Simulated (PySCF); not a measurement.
# C₅H₁₁As: magnetic properties

Aim: compute the magnetic properties of C₅H₁₁As (`C/C=C/[C@H](C)[AsH2]`).

Programs: PySCF 2.14.0, with routines of our own; each step states its level. All values are computed. Atoms count from 0.

### Step 1. The starting structure

17 atoms, charge 0, multiplicity 1; geometry from: GFN2-xTB.

### Step 2. Magnetic properties: GIAO PBE0/pcSseg-1

Job settings and geometry (Å):

```
{"job": {"kind": "mag", "xc": "PBE0", "basis": "pcSseg-1", "isotopologues": 2}, "charge": 0, "multiplicity": 1}
C      2.739458    -0.000241     0.016324
C      1.354630    -0.317137     0.475063
C      0.250801     0.022381    -0.173817
C     -1.132185    -0.274176     0.280455
C     -1.986363    -0.858308    -0.842196
As    -2.022305     1.397344     0.970019
H      3.291206    -0.920855    -0.177120
H      3.279069     0.550358     0.786960
H      2.723139     0.595401    -0.893583
H      1.286190    -0.875049     1.401766
H      0.324671     0.571833    -1.106524
H     -1.101488    -0.980053     1.119503
H     -3.003034    -1.044896    -0.491352
H     -1.566665    -1.797286    -1.202228
H     -2.036988    -0.161881    -1.680386
H     -1.601419     2.235037    -0.205850
H     -0.805716     1.869556     1.713057
```

With the program's defaults for keys left out, this is: GIAO PBE0/pcSseg-1 magnetisability, rotational g tensor and spin-rotation constants, non-relativistic, gas phase.

On the command line:

```bash
$ OMP_NUM_THREADS=1 python excited_run.py task.json out
```

One launch serves the whole session: the jobs run in the order shown.

Output:

```text
coarse grid: 60424 points
cycle   1  E = -2432.1664611859  dE = -3.904e-01  |g| = 7.627e-01  |ddm| = 3.605e+00
cycle   2  E = -2432.1584665765  dE =  7.995e-03  |g| = 6.341e-01  |ddm| = 8.110e-01
cycle   3  E = -2432.2164947456  dE = -5.803e-02  |g| = 1.249e-01  |ddm| = 5.783e-01
cycle   4  E = -2432.2199996350  dE = -3.505e-03  |g| = 4.249e-02  |ddm| = 1.719e-01
cycle   5  E = -2432.2204526438  dE = -4.530e-04  |g| = 1.121e-02  |ddm| = 4.380e-02
cycle   6  E = -2432.2204843237  dE = -3.168e-05  |g| = 3.202e-03  |ddm| = 1.363e-02
cycle   7  E = -2432.2204867123  dE = -2.389e-06  |g| = 8.491e-04  |ddm| = 2.971e-03
final grid: 128208 points
cycle   8  E = -2432.2204717671  dE =  3.156e-08  |g| = 1.177e-03  |ddm| = 4.131e-03
cycle   9  E = -2432.2204712748  dE =  4.923e-07  |g| = 1.835e-03  |ddm| = 2.615e-03
cycle  10  E = -2432.2204721117  dE = -8.369e-07  |g| = 2.175e-04  |ddm| = 1.584e-03
cycle  11  E = -2432.2204721242  dE = -1.250e-08  |g| = 2.624e-05  |ddm| = 2.257e-04
cycle  12  E = -2432.2204721243  dE = -1.128e-10  |g| = 4.592e-06  |ddm| = 2.271e-05
converged SCF energy = -2432.2204721243

Magnetisability tensor (1e-30 J/T^2)
    -1408.81       19.45       -5.18
       19.45    -1430.65     -147.61
       -5.18     -147.61    -1292.28
isotropic -1377.25   principal values   -1526.08  -1408.26  -1197.40
isotropic susceptibility -82.940 1e-6 cm^3/mol

Inertial axes            a          b          c
rot. const./GHz      3.7576     1.0659     0.8796
chi total           -86.484    -90.142    -72.194
chi diamagnetic    -454.271  -1212.070  -1455.932
chi paramagnetic    367.787   1121.928   1383.739
quadrupole/D A       -2.542      0.067      2.474
g nuclear            0.6424     0.5609     0.5631
g electronic        -0.6493    -0.5618    -0.5718
g total             -0.0069    -0.0009    -0.0087

Spin-rotation constants (kHz, H = +C I.J)
atom  isotope        aa         bb         cc
  5   75As        4.499      1.368      1.477
  6     1H       -0.071     -0.077     -0.083
  7     1H       -0.392      0.021     -0.090
  8     1H       -0.407     -0.124      0.030
  9     1H       -0.395     -0.118      0.086
 10     1H       -0.388     -0.127      0.094
 11     1H       -0.393     -0.122      0.038
 12     1H       -0.033     -0.100     -0.080
 13     1H       -0.148     -0.049     -0.096
 14     1H       -0.426     -0.119      0.021
 15     1H       -0.371     -0.119      0.031
 16     1H       -0.230     -0.011     -0.091
  0    13C*       0.526      0.160      0.129
  1    13C*       1.227      0.188      0.368
  2    13C*       1.221      0.232      0.427
  3    13C*       0.623      0.195      0.149
  4    13C*       0.574      0.142      0.139
* in the singly substituted isotopologue

Isotopologues: g along a, b, c
2H    at 6,7,8,9,10,11,    -0.0056    -0.0007    -0.0076
13C   at 0                 -0.0069    -0.0008    -0.0085
```

Run time: 30 s. Hardware: 1 thread of Arm Neoverse V1, shared host; peak memory 0.97 GiB.

From this job:

```
              quantity                      value
       magnetisability           -1377·10⁻³⁰ J/T²
  molar susceptibility         -82.9·10⁻⁶ cm³/mol
rotational g (a, b, c)  -0.0069, -0.0009, -0.0087
```

### Step 3. Magnetic properties: GIAO BHandHLYP/def2-SVP

The job, as its differences from that of step 2:

```diff
@@ -1,2 +1,2 @@
-{"job": {"kind": "mag", "xc": "PBE0", "basis": "pcSseg-1", "isotopologues": 2}, "charge": 0, "multiplicity": 1}
+{"job": {"kind": "mag", "xc": "BHandHLYP", "basis": "def2-SVP", "scf": {"guess": "huckel"}}, "charge": 0, "multiplicity": 1}
 C      2.739458    -0.000241     0.016324
```

With the program's defaults for keys left out, this is: GIAO BHandHLYP/def2-SVP magnetisability, rotational g tensor and spin-rotation constants, non-relativistic, gas phase.

Output:

```text
final grid: 128208 points
cycle   1  E = -2431.2261504301  dE = -1.667e+00  |g| = 2.092e+00  |ddm| = 4.637e+00
cycle   2  E = -2430.9404925780  dE =  2.857e-01  |g| = 2.202e+00  |ddm| = 5.594e+00
cycle   3  E = -2432.4020146580  dE = -1.462e+00  |g| = 3.189e-01  |ddm| = 4.346e+00
cycle   4  E = -2432.4206003904  dE = -1.859e-02  |g| = 1.984e-01  |ddm| = 5.384e-01
cycle   5  E = -2432.4301734937  dE = -9.573e-03  |g| = 3.310e-02  |ddm| = 2.032e-01
cycle   6  E = -2432.4304529717  dE = -2.795e-04  |g| = 9.054e-03  |ddm| = 4.634e-02
cycle   7  E = -2432.4304739258  dE = -2.095e-05  |g| = 1.609e-03  |ddm| = 1.270e-02
cycle   8  E = -2432.4304747907  dE = -8.649e-07  |g| = 3.675e-04  |ddm| = 3.656e-03
cycle   9  E = -2432.4304748379  dE = -4.724e-08  |g| = 1.533e-04  |ddm| = 8.629e-04
cycle  10  E = -2432.4304748450  dE = -7.158e-09  |g| = 3.124e-05  |ddm| = 2.400e-04
cycle  11  E = -2432.4304748454  dE = -3.397e-10  |g| = 1.060e-05  |ddm| = 6.716e-05
converged SCF energy = -2432.4304748454

Magnetisability tensor (1e-30 J/T^2)
    -1401.42       19.13       -6.98
       19.13    -1429.52     -141.33
       -6.98     -141.33    -1296.11
isotropic -1375.68   principal values   -1520.41  -1401.44  -1205.20
isotropic susceptibility -82.845 1e-6 cm^3/mol

Inertial axes            a          b          c
rot. const./GHz      3.7576     1.0659     0.8796
chi total           -86.009    -89.859    -72.669
chi diamagnetic    -453.993  -1211.788  -1455.574
chi paramagnetic    367.984   1121.929   1382.905
quadrupole/D A       -2.494      0.108      2.385
g nuclear            0.6424     0.5609     0.5631
g electronic        -0.6496    -0.5618    -0.5715
g total             -0.0072    -0.0009    -0.0084

Spin-rotation constants (kHz, H = +C I.J)
atom  isotope        aa         bb         cc
  5   75As        3.970      1.234      1.317
  6     1H       -0.073     -0.080     -0.086
  7     1H       -0.400      0.019     -0.093
  8     1H       -0.416     -0.125      0.028
  9     1H       -0.406     -0.121      0.084
 10     1H       -0.399     -0.129      0.092
 11     1H       -0.402     -0.124      0.035
 12     1H       -0.042     -0.102     -0.082
 13     1H       -0.157     -0.050     -0.098
 14     1H       -0.433     -0.121      0.019
 15     1H       -0.375     -0.120      0.030
 16     1H       -0.234     -0.011     -0.092
  0    13C*       0.462      0.139      0.109
  1    13C*       1.129      0.165      0.344
  2    13C*       1.128      0.203      0.399
  3    13C*       0.544      0.171      0.129
  4    13C*       0.499      0.127      0.122
* in the singly substituted isotopologue
```

Run time: 25 s. Hardware: 1 thread of Arm Neoverse V1, shared host; peak memory 0.76 GiB.

Key values:

```csv
quantity,value
magnetisability,-1376·10⁻³⁰ J/T²
molar susceptibility,-82.8·10⁻⁶ cm³/mol
"rotational g (a, b, c)","-0.0072, -0.0009, -0.0084"
```

### Step 4. Magnetic properties: common gauge origin OPBE/6-31G

The job, as its differences from that of step 3:

```diff
@@ -1,2 +1,2 @@
-{"job": {"kind": "mag", "xc": "BHandHLYP", "basis": "def2-SVP", "scf": {"guess": "huckel"}}, "charge": 0, "multiplicity": 1}
+{"job": {"kind": "mag", "xc": "OPBE", "basis": "6-31G", "gauge": [0, 0, 0], "scf": {"aux": "def2-universal-jkfit"}}, "charge": 0, "multiplicity": 1}
 C      2.739458    -0.000241     0.016324
```

Method: common gauge origin OPBE/6-31G magnetisability, rotational g tensor and spin-rotation constants, non-relativistic, gas phase.

Output:

```text
final grid: 128208 points
cycle   1  E = -2433.0738622141  dE = -4.165e-01  |g| = 5.542e-01  |ddm| = 3.724e+00
cycle   2  E = -2433.0104485832  dE =  6.341e-02  |g| = 7.211e-01  |ddm| = 1.595e+00
cycle   3  E = -2433.1502183022  dE = -1.398e-01  |g| = 1.033e-01  |ddm| = 1.001e+00
cycle   4  E = -2433.1529585142  dE = -2.740e-03  |g| = 2.889e-02  |ddm| = 1.672e-01
cycle   5  E = -2433.1530883807  dE = -1.299e-04  |g| = 1.930e-02  |ddm| = 4.843e-02
cycle   6  E = -2433.1531910816  dE = -1.027e-04  |g| = 3.346e-03  |ddm| = 2.319e-02
cycle   7  E = -2433.1531941502  dE = -3.069e-06  |g| = 7.498e-04  |ddm| = 4.298e-03
cycle   8  E = -2433.1531942856  dE = -1.355e-07  |g| = 1.633e-04  |ddm| = 1.254e-03
cycle   9  E = -2433.1531942964  dE = -1.080e-08  |g| = 2.814e-05  |ddm| = 3.907e-04
cycle  10  E = -2433.1531942967  dE = -2.819e-10  |g| = 6.226e-06  |ddm| = 5.187e-05
converged SCF energy = -2433.1531942967

Magnetisability tensor (1e-30 J/T^2)
    -5669.00    -2414.31    -1119.41
    -2414.31   -11313.70     1778.38
    -1119.41     1778.38   -13237.92
isotropic -10073.54   principal values  -14308.65 -11458.57  -4453.40
isotropic susceptibility -606.643 1e-6 cm^3/mol

Inertial axes            a          b          c
rot. const./GHz      3.7576     1.0659     0.8796
chi total          -268.728   -690.475   -860.726
chi diamagnetic    -451.583  -1210.410  -1454.121
chi paramagnetic    182.856    519.935    593.396
quadrupole/D A       -3.619      0.734      2.885
g nuclear            0.6424     0.5609     0.5631
g electronic        -0.3228    -0.2604    -0.2452
g total              0.3196     0.3006     0.3179

Spin-rotation constants (kHz, H = +C I.J)
atom  isotope        aa         bb         cc
  5   75As        4.106      1.690      1.578
  6     1H       -0.609      0.868      0.682
  7     1H        0.276      0.190      0.310
  8     1H       -0.303     -0.125      0.005
  9     1H       -0.104     -0.333     -0.239
 10     1H       -0.537     -0.559     -0.485
 11     1H       -0.762     -0.518     -0.614
 12     1H        0.265     -0.146     -0.048
 13     1H        1.326     -0.292      0.049
 14     1H       -0.588     -0.275     -0.271
 15     1H       -0.447     -0.530     -0.420
 16     1H        0.906     -1.001     -0.626
  0    13C*       0.278      0.083      0.099
  1    13C*       0.860     -0.002      0.199
  2    13C*       0.754     -0.049      0.123
  3    13C*      -0.052     -0.102     -0.193
  4    13C*       0.230      0.013     -0.006
* in the singly substituted isotopologue
```

It took 11 s on 1 thread of Arm Neoverse V1, shared host; peak memory 0.65 GiB.

It converged, yet the result is unsound: a common gauge origin replaces GIAOs, so the magnetic properties depend on where the origin lies.

### Step 5. Magnetic properties side by side

| level | ξ (10⁻³⁰ J/T²) | g(a) | g(b) | gap (eV) | functions | time |
| --- | --- | --- | --- | --- | --- | --- |
| GIAO PBE0/pcSseg-1 | -1377 | -0.0069 | -0.0009 | 6.60 | 181 | 30 s |
| GIAO BHandHLYP/def2-SVP | -1376 | -0.0072 | -0.0009 | 8.58 | 157 | 25 s |

### Step 6. Results

```
                                           quantity                               value
       magnetisability (step 2, GIAO PBE0/pcSseg-1)                    -1377·10⁻³⁰ J/T²
  molar susceptibility (step 2, GIAO PBE0/pcSseg-1)                  -82.9·10⁻⁶ cm³/mol
rotational g (a, b, c) (step 2, GIAO PBE0/pcSseg-1)           -0.0069, -0.0009, -0.0087
                    magnetisability over the levels           -1377 to -1376·10⁻³⁰ J/T²
                                               runs  0 failed, 1 ended on unsound input
```

Steps that list no spin-orbit terms leave them out, which matters at and beside the heavy atoms. The magnetisability spreads by 0.1 % over 2 levels of like cost. Two levels can agree by chance, so this spread shows no convergence. Vibrational averaging and real surroundings are missing from these values.
